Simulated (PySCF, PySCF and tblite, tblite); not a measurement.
# C₆H₇NO: conformers and averaged spectra

Aim: find the conformers of C₆H₇NO (`C=C/N=C/C=C/C=O`), weigh them, and average their properties.

Programs: PySCF 2.14.0 with density-fitted response routines of our own, and tblite 0.8.0. All values are computed, except where a source is named. Atoms count from 0 throughout.

## (1) The molecule as given

15 atoms, charge 0, multiplicity 1; geometry from: MMFF94s geometry.

Bonds of the start (Å): C0–C1 1.33, C0–H8 1.09, C0–H9 1.09, C1–H10 1.09, C1–N2 1.38, C3–C4 1.47, C3–H11 1.11, C4–C5 1.34, C4–H12 1.09, C5–C6 1.48, C5–H13 1.08, C6–H14 1.11, C6–O7 1.22, N2–C3 1.29.

## (2) GFN2-xTB relaxation, conformer 1

Job settings and geometry (Å):

```
{"job": {"xc": "GFN2-xTB", "basis": "xTB", "kind": "relax"}, "charge": 0, "multiplicity": 1}
C     -3.581300    -0.020000     0.623300
C     -2.423200    -0.376500     0.086900
N     -1.257900     0.283300     0.408500
C     -0.188900    -0.137600    -0.167200
C      1.105900     0.507800     0.117800
C      2.205000     0.045000    -0.486700
C      3.506800     0.699100    -0.222400
O      4.539700     0.297700    -0.744500
H     -3.646700     0.816900     1.312600
H     -4.507200    -0.547900     0.384000
H     -2.394100    -1.227800    -0.591700
H     -0.173500    -1.007500    -0.853400
H      1.086500     1.353300     0.802700
H      2.230800    -0.796700    -1.168600
H      3.493700     1.562200     0.476600
```

The run is started by

```
$ OMP_NUM_THREADS=1 python ens_run.py task.json out
```

The driver reads the study from task.json and runs its stages one after another.

Standard output:

```text
step      E/eV     max force
  0    -633.89440    1.792
  1    -633.96727    1.669
  2    -633.99720    0.519
  3    -634.00815    0.240
  4    -634.01268    0.154
  5    -634.01387    0.142
  6    -634.01460    0.078
  7    -634.01513    0.059
  8    -634.01544    0.067
  9    -634.01585    0.065
 10    -634.01618    0.052
 11    -634.01643    0.047
 12    -634.01668    0.049
 13    -634.01704    0.050
 14    -634.01754    0.068
 15    -634.01829    0.078
 16    -634.01935    0.114
 17    -634.02066    0.134
 18    -634.02190    0.098
 19    -634.02266    0.060
 20    -634.02300    0.045
 21    -634.02318    0.041
 22    -634.02333    0.039
 23    -634.02333    0.039
 24    -634.02341    0.027
 25    -634.02361    0.046
 26    -634.02371    0.053
 27    -634.02395    0.069
 28    -634.02434    0.082
 29    -634.02456    0.057
 30    -634.02475    0.034
 31    -634.02487    0.032
 32    -634.02498    0.029
 33    -634.02505    0.030
 34    -634.02512    0.026
 35    -634.02519    0.032
 36    -634.02525    0.024
 37    -634.02529    0.017
 38    -634.02532    0.016
 39    -634.02535    0.018
 40    -634.02537    0.015
 41    -634.02539    0.016
 42    -634.02542    0.014
 43    -634.02545    0.018
 44    -634.02548    0.017
 45    -634.02552    0.018
 46    -634.02555    0.019
 47    -634.02560    0.025
 48    -634.02568    0.026
 49    -634.02578    0.025
 50    -634.02588    0.023
 51    -634.02593    0.015
 52    -634.02595    0.010
 53    -634.02597    0.010
 54    -634.02598    0.012
 55    -634.02599    0.008
 56    -634.02599    0.004
```

The energy fell by 0.132 eV, and the atoms moved 0.10 Å (root mean square).

**GFN2-xTB relaxation, conformer 2**

Job settings and geometry (Å):

```
{"job": {"xc": "GFN2-xTB", "basis": "xTB", "kind": "relax"}, "charge": 0, "multiplicity": 1}
C     -3.051200    -0.661400    -2.106900
C     -2.283400    -0.512000    -1.042000
N     -0.948700    -0.194900    -1.155600
C     -0.288300    -0.069600    -0.069300
C      1.145100     0.269100    -0.073600
C      1.810300     0.381600     1.069000
C      3.253900     0.734200     1.050000
O      3.896600     0.935100     0.033100
H     -2.653100    -0.520700    -3.102900
H     -4.111600    -0.917600    -2.003000
H     -2.714200    -0.666400    -0.045800
H     -0.742300    -0.233300     0.939200
H      1.598500     0.425600    -1.043300
H      1.368900     0.229700     2.041200
H      3.715300     0.808600     2.053100
```

Standard output:

```text
step      E/eV     max force
  0    -633.88848    2.057
  1    -633.94704    1.283
  2    -633.96775    0.429
  3    -633.97306    0.237
  4    -633.97538    0.141
  5    -633.97653    0.099
  6    -633.97719    0.077
  7    -633.97787    0.062
  8    -633.97826    0.063
  9    -633.97872    0.063
 10    -633.97921    0.058
 11    -633.97968    0.067
 12    -633.98018    0.085
 13    -633.98078    0.097
 14    -633.98152    0.089
 15    -633.98229    0.076
 16    -633.98294    0.074
 17    -633.98346    0.067
 18    -633.98385    0.055
 19    -633.98414    0.051
 20    -633.98439    0.041
 21    -633.98463    0.053
 22    -633.98492    0.062
 23    -633.98526    0.064
 24    -633.98564    0.057
 25    -633.98598    0.054
 26    -633.98626    0.052
 27    -633.98651    0.046
 28    -633.98682    0.055
 29    -633.98719    0.056
 30    -633.98753    0.052
 31    -633.98776    0.057
 32    -633.98793    0.054
 33    -633.98811    0.048
 34    -633.98836    0.054
 35    -633.98866    0.050
 36    -633.98888    0.031
 37    -633.98888    0.031
 38    -633.98895    0.022
 39    -633.98903    0.017
 40    -633.98904    0.012
 41    -633.98907    0.014
 42    -633.98909    0.014
 43    -633.98911    0.013
 44    -633.98913    0.012
 45    -633.98915    0.011
 46    -633.98916    0.007
 47    -633.98916    0.006
 48    -633.98917    0.005
 49    -633.98917    0.005
 50    -633.98917    0.003
```

Hardware: 1 thread of Arm Neoverse V1, shared host.

The energy fell by 0.101 eV, and the atoms moved 0.09 Å (root mean square).

## (3) Shieldings, conformer 1: PBE0/pcSseg-1

Job settings and geometry (Å):

```
{"job": {"xc": "PBE0", "basis": "pcSseg-1", "kind": "nmr", "pop": true}, "charge": 0, "multiplicity": 1}
C     -3.562709     0.035101     0.662949
C     -2.445892    -0.404687     0.083846
N     -1.249713     0.207029     0.338783
C     -0.178455    -0.211908    -0.215049
C      1.071836     0.434703     0.055633
C      2.241559     0.053288    -0.487073
C      3.498393     0.727455    -0.192591
O      4.569806     0.420876    -0.653696
H     -3.532869     0.873543     1.336339
H     -4.515731    -0.426950     0.478051
H     -2.459991    -1.256088    -0.602289
H     -0.165767    -1.066611    -0.906973
H      1.028836     1.271662     0.740157
H      2.296182    -0.781886    -1.173104
H      3.400099     1.575763     0.513105
```

Standard output:

```text
coarse grid: 13008 points
cycle   1  E = -362.1053995966  dE =  1.295e+00  |g| = 7.839e-01  |ddm| = 3.618e+00
cycle   2  E = -361.6622765409  dE =  4.431e-01  |g| = 1.660e+00  |ddm| = 3.147e+00
cycle   3  E = -362.2310277944  dE = -5.688e-01  |g| = 1.436e-01  |ddm| = 2.526e+00
cycle   4  E = -362.2352779761  dE = -4.250e-03  |g| = 7.235e-02  |ddm| = 2.136e-01
cycle   5  E = -362.2363044291  dE = -1.026e-03  |g| = 3.114e-02  |ddm| = 8.646e-02
cycle   6  E = -362.2365360104  dE = -2.316e-04  |g| = 8.061e-03  |ddm| = 3.069e-02
cycle   7  E = -362.2365505031  dE = -1.449e-05  |g| = 2.615e-03  |ddm| = 8.629e-03
cycle   8  E = -362.2365519869  dE = -1.484e-06  |g| = 9.240e-04  |ddm| = 3.378e-03
final grid: 127056 points
cycle   9  E = -362.2934631055  dE = -1.679e-05  |g| = 1.227e-02  |ddm| = 3.515e-02
cycle  10  E = -362.2933787206  dE =  8.438e-05  |g| = 2.411e-02  |ddm| = 3.197e-02
cycle  11  E = -362.2934938256  dE = -1.151e-04  |g| = 2.318e-03  |ddm| = 2.361e-02
cycle  12  E = -362.2934950078  dE = -1.182e-06  |g| = 2.790e-04  |ddm| = 2.253e-03
cycle  13  E = -362.2934950178  dE = -1.009e-08  |g| = 1.913e-04  |ddm| = 3.388e-04
cycle  14  E = -362.2934950262  dE = -8.341e-09  |g| = 4.035e-05  |ddm| = 1.858e-04
cycle  15  E = -362.2934950265  dE = -3.474e-10  |g| = 1.666e-05  |ddm| = 5.152e-05
converged SCF energy = -362.2934950265

GIAO shielding tensors (ppm)
atom      isotropic    diamagn.    paramagn.     s11        s22        s33       span
  0 C       52.793     253.346    -200.553    -51.995     51.763    158.613    210.608
  1 C       32.634     253.993    -221.359    -72.238     54.212    115.929    188.167
  2 N     -152.380     329.521    -481.900   -536.753   -148.646    228.260    765.013
  3 C       21.588     254.236    -232.649    -56.781     15.856    105.688    162.469
  4 C       27.519     256.193    -228.674    -86.119     21.756    146.920    233.039
  5 C       40.140     254.362    -214.221    -60.340     43.987    136.774    197.114
  6 C      -10.554     248.682    -259.237    -98.208    -20.459     87.004    185.212
  7 O     -396.825     391.545    -788.370  -1114.267   -433.622    357.414   1471.681
  8 H       25.341      30.783      -5.442     22.800     25.081     28.141      5.340
  9 H       25.836      27.383      -1.548     23.434     25.782     28.291      4.856
 10 H       24.373      30.752      -6.379     22.494     23.761     26.863      4.369
 11 H       23.515      33.594     -10.079     21.921     22.854     25.770      3.850
 12 H       24.442      33.138      -8.696     21.139     24.017     28.172      7.033
 13 H       25.239      32.539      -7.299     21.686     24.589     29.442      7.756
 14 H       21.637      27.120      -5.482     20.403     21.113     23.396      2.993
```

It took 19 s on 1 thread of Arm Neoverse V1, shared host; peak memory 0.79 GiB.

In short: HOMO -7.28 eV, LUMO -2.90 eV; dipole 3.62 D.

## (4) Shieldings, conformer 2: PBE0/pcSseg-1

Job settings and geometry (Å):

```
{"job": {"xc": "PBE0", "basis": "pcSseg-1", "kind": "nmr", "pop": false}, "charge": 0, "multiplicity": 1}
C     -3.008167    -0.646199    -2.150447
C     -2.313161    -0.526367    -1.019546
N     -0.985656    -0.202319    -1.058306
C     -0.316145    -0.087123     0.022104
C      1.074602     0.252245    -0.020191
C      1.843291     0.391494     1.076279
C      3.258767     0.738979     0.983079
O      3.863739     0.930960    -0.042560
H     -2.529642    -0.489114    -3.101128
H     -4.053071    -0.899870    -2.149092
H     -2.783878    -0.683144    -0.044372
H     -0.767122    -0.240464     1.014747
H      1.510962     0.400487    -0.998846
H      1.434512     0.249399     2.067326
H      3.766555     0.819024     1.964333
```

Standard output:

```text
coarse grid: 13008 points
cycle   1  E = -362.1003071400  dE =  1.296e+00  |g| = 7.925e-01  |ddm| = 3.614e+00
cycle   2  E = -361.6386716020  dE =  4.616e-01  |g| = 1.693e+00  |ddm| = 3.196e+00
cycle   3  E = -362.2291742255  dE = -5.905e-01  |g| = 1.356e-01  |ddm| = 2.543e+00
cycle   4  E = -362.2329093163  dE = -3.735e-03  |g| = 6.760e-02  |ddm| = 1.921e-01
cycle   5  E = -362.2338526357  dE = -9.433e-04  |g| = 2.295e-02  |ddm| = 7.176e-02
cycle   6  E = -362.2339769441  dE = -1.243e-04  |g| = 7.363e-03  |ddm| = 2.237e-02
cycle   7  E = -362.2339890659  dE = -1.212e-05  |g| = 2.303e-03  |ddm| = 7.648e-03
cycle   8  E = -362.2339903100  dE = -1.244e-06  |g| = 7.866e-04  |ddm| = 3.104e-03
final grid: 127056 points
cycle   9  E = -362.2908216220  dE = -1.849e-05  |g| = 1.203e-02  |ddm| = 2.960e-02
cycle  10  E = -362.2907460503  dE =  7.557e-05  |g| = 2.306e-02  |ddm| = 3.152e-02
cycle  11  E = -362.2908516244  dE = -1.056e-04  |g| = 2.283e-03  |ddm| = 2.288e-02
cycle  12  E = -362.2908527595  dE = -1.135e-06  |g| = 2.550e-04  |ddm| = 2.308e-03
cycle  13  E = -362.2908527643  dE = -4.735e-09  |g| = 2.357e-04  |ddm| = 4.286e-04
cycle  14  E = -362.2908527773  dE = -1.305e-08  |g| = 3.354e-05  |ddm| = 2.108e-04
cycle  15  E = -362.2908527776  dE = -2.389e-10  |g| = 1.276e-05  |ddm| = 4.677e-05
converged SCF energy = -362.2908527776

GIAO shielding tensors (ppm)
atom      isotropic    diamagn.    paramagn.     s11        s22        s33       span
  0 C       52.689     253.357    -200.668    -51.482     51.038    158.510    209.991
  1 C       32.425     254.324    -221.898    -72.363     54.231    115.408    187.771
  2 N     -157.335     329.390    -486.725   -548.205   -152.647    228.848    777.053
  3 C       22.155     255.326    -233.171    -56.333     17.984    104.813    161.145
  4 C       35.162     256.492    -221.330    -70.423     18.381    157.529    227.951
  5 C       46.747     258.307    -211.561    -56.147     57.681    138.705    194.852
  6 C       -6.300     240.672    -246.972    -97.339    -22.149    100.589    197.928
  7 O     -362.187     402.745    -764.931  -1048.610   -430.159    392.210   1440.820
  8 H       25.324      30.747      -5.424     22.848     24.976     28.148      5.300
  9 H       25.855      27.442      -1.586     23.482     25.773     28.310      4.828
 10 H       24.384      31.059      -6.675     22.462     23.804     26.885      4.423
 11 H       23.680      34.048     -10.368     22.262     22.845     25.932      3.670
 12 H       23.870      33.431      -9.561     21.718     22.130     27.761      6.043
 13 H       25.232      33.783      -8.551     21.085     25.439     29.171      8.086
 14 H       21.594      24.038      -2.444     20.000     21.408     23.375      3.375
```

It took 20 s on 1 thread of Arm Neoverse V1, shared host; peak memory 0.85 GiB.

In short: HOMO -7.18 eV, LUMO -2.92 eV; dipole 4.08 D.

## (5) Couplings, conformer 1: B3LYP/6-31G*+pcJ-1

Job settings and geometry (Å):

```
{"job": {"xc": "B3LYP", "basis": {"default": "6-31G*", "H": "pcJ-1"}, "nuclei": ["H", "F", "P", "Si", "B"], "kind": "j"}, "charge": 0, "multiplicity": 1}
C     -3.562709     0.035101     0.662949
C     -2.445892    -0.404687     0.083846
N     -1.249713     0.207029     0.338783
C     -0.178455    -0.211908    -0.215049
C      1.071836     0.434703     0.055633
C      2.241559     0.053288    -0.487073
C      3.498393     0.727455    -0.192591
O      4.569806     0.420876    -0.653696
H     -3.532869     0.873543     1.336339
H     -4.515731    -0.426950     0.478051
H     -2.459991    -1.256088    -0.602289
H     -0.165767    -1.066611    -0.906973
H      1.028836     1.271662     0.740157
H      2.296182    -0.781886    -1.173104
H      3.400099     1.575763     0.513105
```

Standard output:

```text
coarse grid: 13008 points
cycle   1  E = -362.6708654445  dE =  1.268e+00  |g| = 8.485e-01  |ddm| = 3.801e+00
cycle   2  E = -362.0464954771  dE =  6.244e-01  |g| = 1.887e+00  |ddm| = 3.084e+00
cycle   3  E = -362.8194360293  dE = -7.729e-01  |g| = 1.924e-01  |ddm| = 2.498e+00
cycle   4  E = -362.8276464725  dE = -8.210e-03  |g| = 9.402e-02  |ddm| = 3.046e-01
cycle   5  E = -362.8292970657  dE = -1.651e-03  |g| = 4.788e-02  |ddm| = 1.182e-01
cycle   6  E = -362.8298843548  dE = -5.873e-04  |g| = 1.054e-02  |ddm| = 5.216e-02
cycle   7  E = -362.8299105020  dE = -2.615e-05  |g| = 3.483e-03  |ddm| = 1.161e-02
cycle   8  E = -362.8299132910  dE = -2.789e-06  |g| = 1.261e-03  |ddm| = 4.244e-03
final grid: 127056 points
cycle   9  E = -362.7653188526  dE = -2.946e-05  |g| = 6.869e-03  |ddm| = 2.400e-02
cycle  10  E = -362.7653007816  dE =  1.807e-05  |g| = 1.154e-02  |ddm| = 1.665e-02
cycle  11  E = -362.7653295848  dE = -2.880e-05  |g| = 2.676e-03  |ddm| = 1.180e-02
cycle  12  E = -362.7653311105  dE = -1.526e-06  |g| = 2.934e-04  |ddm| = 2.521e-03
cycle  13  E = -362.7653311246  dE = -1.411e-08  |g| = 1.626e-04  |ddm| = 3.538e-04
cycle  14  E = -362.7653311310  dE = -6.450e-09  |g| = 4.174e-05  |ddm| = 1.733e-04
cycle  15  E = -362.7653311315  dE = -4.608e-10  |g| = 1.045e-05  |ddm| = 5.085e-05
converged SCF energy = -362.7653311315

Indirect spin-spin couplings (Hz)
  i      j    bonds     total        FC       PSO       DSO        SD
  8 H    9 H    2     -0.903    -0.065     2.918    -3.755         -
  8 H   10 H    3     13.818    15.386     1.755    -3.323         -
  8 H   11 H    5      0.745     1.202     0.936    -1.392         -
  8 H   12 H    6     -0.411    -0.432    -0.030     0.050         -
  8 H   13 H    7      0.620     0.831     0.393    -0.603         -
  9 H   10 H    3      7.782     8.233     0.256    -0.707         -
  9 H   11 H    5      0.829     1.140     0.648    -0.959         -
  9 H   12 H    6     -0.747    -0.470     0.561    -0.837         -
  9 H   13 H    7      0.673     0.862     0.350    -0.539         -
 10 H   13 H    6     -0.287    -0.299     0.045    -0.033         -
 10 H   14 H    7     -0.172    -0.000     0.387    -0.559         -
 11 H   12 H    3      8.620     9.744     1.774    -2.899         -
 11 H   13 H    4     -0.365    -0.914    -1.040     1.589         -
 12 H   13 H    3     15.640    17.165     1.607    -3.132         -
 12 H   14 H    4      0.351    -0.282    -1.145     1.777         -
 13 H   14 H    3      7.120     8.201     1.855    -2.936         -
```

Run time: 30 s. Hardware: 1 thread of Arm Neoverse V1, shared host; peak memory 0.85 GiB.

Key values: HOMO -6.76 eV, LUMO -2.73 eV; dipole 3.46 D.

## (6) Couplings, conformer 2: B3LYP/6-31G*+pcJ-1

Job settings and geometry (Å):

```
{"job": {"xc": "B3LYP", "basis": {"default": "6-31G*", "H": "pcJ-1"}, "nuclei": ["H", "F", "P", "Si", "B"], "kind": "j"}, "charge": 0, "multiplicity": 1}
C     -3.008167    -0.646199    -2.150447
C     -2.313161    -0.526367    -1.019546
N     -0.985656    -0.202319    -1.058306
C     -0.316145    -0.087123     0.022104
C      1.074602     0.252245    -0.020191
C      1.843291     0.391494     1.076279
C      3.258767     0.738979     0.983079
O      3.863739     0.930960    -0.042560
H     -2.529642    -0.489114    -3.101128
H     -4.053071    -0.899870    -2.149092
H     -2.783878    -0.683144    -0.044372
H     -0.767122    -0.240464     1.014747
H      1.510962     0.400487    -0.998846
H      1.434512     0.249399     2.067326
H      3.766555     0.819024     1.964333
```

Standard output:

```text
coarse grid: 13008 points
cycle   1  E = -362.6665218223  dE =  1.269e+00  |g| = 8.545e-01  |ddm| = 3.802e+00
cycle   2  E = -362.0057621502  dE =  6.608e-01  |g| = 1.936e+00  |ddm| = 3.279e+00
cycle   3  E = -362.8186332839  dE = -8.129e-01  |g| = 1.800e-01  |ddm| = 2.648e+00
cycle   4  E = -362.8257753736  dE = -7.142e-03  |g| = 8.603e-02  |ddm| = 2.747e-01
cycle   5  E = -362.8272945207  dE = -1.519e-03  |g| = 3.279e-02  |ddm| = 9.258e-02
cycle   6  E = -362.8275542006  dE = -2.597e-04  |g| = 1.023e-02  |ddm| = 3.557e-02
cycle   7  E = -362.8275784917  dE = -2.429e-05  |g| = 3.207e-03  |ddm| = 1.147e-02
cycle   8  E = -362.8275809495  dE = -2.458e-06  |g| = 1.115e-03  |ddm| = 4.053e-03
final grid: 127056 points
cycle   9  E = -362.7629298363  dE = -2.970e-05  |g| = 6.899e-03  |ddm| = 2.325e-02
cycle  10  E = -362.7629101225  dE =  1.971e-05  |g| = 1.149e-02  |ddm| = 1.787e-02
cycle  11  E = -362.7629412997  dE = -3.118e-05  |g| = 2.593e-03  |ddm| = 1.272e-02
cycle  12  E = -362.7629428441  dE = -1.544e-06  |g| = 1.592e-04  |ddm| = 2.576e-03
cycle  13  E = -362.7629428446  dE = -5.405e-10  |g| = 1.499e-04  |ddm| = 2.671e-04
cycle  14  E = -362.7629428504  dE = -5.763e-09  |g| = 3.864e-05  |ddm| = 1.480e-04
cycle  15  E = -362.7629428508  dE = -3.541e-10  |g| = 9.413e-06  |ddm| = 4.150e-05
converged SCF energy = -362.7629428508

Indirect spin-spin couplings (Hz)
  i      j    bonds     total        FC       PSO       DSO        SD
  8 H    9 H    2     -0.879    -0.040     2.916    -3.756         -
  8 H   10 H    3     13.825    15.391     1.753    -3.319         -
  8 H   11 H    5      0.750     1.207     0.933    -1.390         -
  8 H   12 H    6     -0.458    -0.486    -0.041     0.069         -
  8 H   13 H    7      0.696     0.912     0.399    -0.615         -
  9 H   10 H    3      7.759     8.210     0.257    -0.708         -
  9 H   11 H    5      0.833     1.145     0.646    -0.958         -
  9 H   12 H    6     -0.797    -0.529     0.547    -0.815         -
  9 H   13 H    7      0.750     0.943     0.356    -0.549         -
 10 H   13 H    6     -0.325    -0.330     0.051    -0.046         -
 10 H   14 H    7     -0.165    -0.013     0.331    -0.483         -
 11 H   12 H    3      9.320    10.423     1.745    -2.848         -
 11 H   13 H    4     -0.400    -0.936    -1.032     1.567         -
 11 H   14 H    5     -0.191    -0.021     0.487    -0.657         -
 12 H   13 H    3     15.209    16.743     1.595    -3.129         -
 12 H   14 H    4     -0.783    -0.137     1.216    -1.861         -
 13 H   14 H    3      1.622     1.471     0.112     0.038         -
```

Run time: 26 s. Hardware: 1 thread of Arm Neoverse V1, shared host; peak memory 0.89 GiB.

This run: HOMO -6.67 eV, LUMO -2.74 eV; dipole 3.80 D.

(Part 1 of 2 ends here.)
